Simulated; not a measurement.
# Zn3Rh: the cost of one run

Program: an electronic-structure code. Level of theory: DFT PBE, scalar-relativistic, plane waves, PAW. These are calculated values, not measurements.

## (1) The system as given

Symmetry: I4/mmm, No. 139, tetragonal system. The conventional cell has a = 3.667 Å, b = 3.667 Å, c = 8.041 Å, α = 90.00°, β = 90.00°, γ = 90.00°. Zn (site symmetry -4m2) has 8 Zn at 2.59 to 2.72 Å and 4 Rh at 2.72 Å as nearest neighbours. Zn (site symmetry 4/mmm) is surrounded by 4 Rh at 2.59 Å and 8 Zn at 2.72 Å. Rh (site symmetry 4/mmm) has 12 Zn at 2.59 to 2.72 Å as nearest neighbours.

Coordinates:

```xyz
4
Lattice="-1.8336 1.8336 4.0205 1.8336 -1.8336 4.0205 1.8336 1.8336 -4.0205" Properties=species:S:1:pos:R:3 pbc="T T T"
Zn    0.0000    1.8336    2.0102
Zn    1.8336    0.0000    2.0102
Zn    0.0000    0.0000    4.0205
Rh    0.0000    0.0000    0.0000
```

The structure comes from the Materials Project (structure only).

## (2) One atom moved

What differs from the listed cell: atom 4 (Rh) moved by 0.15 Å.

Input file input.yaml:

```yaml
crystal:
  lattice:
    - [-1.83364552, 1.83364552, 4.02045188]
    - [1.83364552, -1.83364552, 4.02045188]
    - [1.83364552, 1.83364552, -4.02045188]
  atoms:
    - { symbol: Zn, position: [0.75, 0.25, 0.5] }
    - { symbol: Zn, position: [0.25, 0.75, 0.5] }
    - { symbol: Zn, position: [0.5, 0.5, 0.0] }
    - { symbol: Rh, position: [0.0186546195, 0.0186546195, 0.0] }
basis:
  ecutwfc: 420
kpoints:
  mp_grid: { grid: [14, 14, 14] }
hamiltonian:
  xc: pbe
scf:
  occupations: { method: gaussian, width: 0.1 }
output:
  forces: true
  stress: true
  eigenvalues: true
  populations: true
```

Run with:

```bash
dft run input.yaml --threads 1 --pin off --max-ram 1331MiB --backend cpu --events-out ev --progress --plain --runs-dir out
```

**Question.** How long does this run take on 1 thread of an x86-64 CPU, shared host, and how much memory does it need?

About 1.8 min, with a peak of 0.64 GiB.
